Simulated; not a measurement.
Consider vertical spin-state energies of C2H7FSi, SMILES C[SiH2]CF (unnamed code's Python interface).

Script `c2h7fsi_spin.py`:
```python
import dft as az

GEOMETRY = """
C     0.02420    1.44370   -0.44090
Si   -0.51350   -0.01370    0.51830
C     0.36230   -1.51980   -0.04590
F     1.81150   -1.29220    0.05360
H    -0.57870    2.36260   -0.13700
H    -0.22590    1.36510   -1.52050
H     1.06940    1.70580   -0.33460
H    -0.23730    0.26200    1.95920
H    -1.96980   -0.20980    0.40720
H     0.17440   -1.77170   -1.04910
H     0.14880   -2.38910    0.61040
"""

system = az.Crystal.molecule()
for line in GEOMETRY.strip().splitlines():
    symbol, *xyz = line.split()
    system = system.atom(symbol, [float(v) for v in xyz])

setup = (
    system.calculation()
    .basis(gaussian="def2-TZVP")
    .functional("pbe0")
)
found = {}
for unpaired in [0, 2, 4]:
    r = setup.spin("collinear", total=unpaired).run().report
    s = unpaired / 2
    found[unpaired] = r["free_energy_ev"]
    print(f"2S+1 = {unpaired + 1}: E = {found[unpaired]:.5f} eV, <S^2> = {abs(r['mean_field']['state']['spin_squared']):.3f} (pure state {s * (s + 1):.2f})")
lowest = min(found, key=found.get)
for unpaired, e in found.items():
    print(f"multiplicity {unpaired + 1}: {(e - found[lowest]):.3f} eV above the lowest")
```

Which spin state is lowest at this geometry, and how far above lie the others?

In order: multiplicity 1 (+0.00 eV), multiplicity 3 (+6.78 eV) and multiplicity 5 (+14.81 eV), all at the one geometry.

The run itself:

```console
$ python c2h7fsi_spin.py
2S+1 = 1: E = -12776.02272 eV, <S^2> = 0.000 (pure state 0.00)
2S+1 = 3: E = -12769.24616 eV, <S^2> = 2.006 (pure state 2.00)
2S+1 = 5: E = -12761.21107 eV, <S^2> = 6.008 (pure state 6.00)
multiplicity 1: 0.000 eV above the lowest
multiplicity 3: 6.777 eV above the lowest
multiplicity 5: 14.812 eV above the lowest
```

Reading the output:
- The settings weren't tested for convergence.
- The geometry is a force-field or estimated start, not a minimum of this method, and the basis set is short of its limit. All parts are taken at fixed geometry, without zero-point energy.
- Wall time of the script: 47 s on 1 thread of Arm Neoverse V2, on a shared host, peak memory 0.48 GiB.

(Lines on the test bed's own set-up are left out of the output.)
